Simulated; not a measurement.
# CdSnAs2: the cost of one run

Computed with an electronic-structure code (plane waves, PAW, unless a step's input says otherwise).

1 further run of the same task is left out (it didn't finish). Runs told in other sessions of the task aren't counted.

**1. The structure to begin with**

The structure is trigonal, space group R3m (No. 160). Conventional cell: a = 4.344 Å, b = 4.344 Å, c = 21.037 Å, α = 90.00°, β = 90.00°, γ = 120.00°. Cd (site symmetry 3m) is surrounded by 4 As at 2.58 to 2.77 Å. Sn (site symmetry 3m) has 4 As at 2.56 to 2.73 Å in its first shell of neighbours. As (site symmetry 3m) is surrounded by 1 Sn at 2.56 Å and 3 Cd at 2.58 Å. As (site symmetry 3m) has 3 Sn at 2.73 Å and 1 Cd at 2.77 Å in its first shell of neighbours.

Structure file:

```xyz
4
Lattice="2.1722 1.2541 7.0125 -2.1722 1.2541 7.0125 0.0000 -2.5082 7.0125" Properties=species:S:1:pos:R:3 pbc="T T T"
Cd    2.1722    1.2541    7.1961
Sn    0.0000    0.0000   10.3660
As    0.0000    0.0000    7.8100
As    0.0000    0.0000   18.4559
```

The cell was relaxed beforehand with r2SCAN; those runs aren't shown. No run includes spin-orbit coupling, which matters for Sn.

**2. PBE, anion s p, 4×4×4**

Contents of input.yaml:

```yaml
crystal:
  lattice:
    - [2.1721968561, 1.2541184396, 7.0124901273]
    - [-2.1721968561, 1.2541184396, 7.0124901273]
    - [0.0, -2.5082368792, 7.0124901273]
  atoms:
    - { symbol: Cd, position: [1.0087300937, 0.0087300937, 0.0087300937] }
    - { symbol: Sn, position: [0.4927408479, 0.4927408479, 0.4927408479] }
    - { symbol: As, position: [0.3712437297, 0.3712437297, 0.3712437297] }
    - { symbol: As, position: [0.8772853287, 0.8772853287, 0.8772853287] }
kpoints:
  mp_grid: { grid: [6, 6, 6] }
  band_path:
    path:
      - [[0.0, 0.0, 0.0], [-0.5, -0.5, -0.5], [-0.5, -0.1879893237311, -0.8120106762689]]
      - [[-0.1879893237311, 0.1879893237311, -0.5], [7.528115564128e-17, 3.994165918058e-17, -0.5], [0.0, 0.0, 0.0], [6.137825012293e-17, 0.3439946618655, -0.3439946618655]]
      - [[-0.3439946618655, 7.988331836115e-17, -0.6560053381345], [-0.5, 9.204325439739e-18, -0.5], [0.0, 0.0, 0.0]]
    npoints: 10
hamiltonian:
  xc: pbe
scf:
  occupations: { method: fermi_dirac, width: 0.02 }
  n_extra_bands: 6
output:
  forces: false
  stress: false
  eigenvalues: true
  wannier:
    kmesh: [4, 4, 4]
    projections: [{ species: As, l: s, shell: 4 }, { species: As, l: p, shell: 4 }]
    minimise: true
    write_hr: true
    conv_tol: 1.0e-08
    max_iter: 3000
  write_density: true
  write_potential: true
  elf: true
  volumetric_format: npy
```

Run with:

```console
dft run input.yaml --threads 4 --pin off --max-ram 3686MiB --backend cpu --events-out ev --progress --plain --runs-dir out
```

Q: Estimate wall time and peak memory on 4 threads of Arm Neoverse V2, shared host.

About 9.1 s, with a peak of 0.54 GiB.
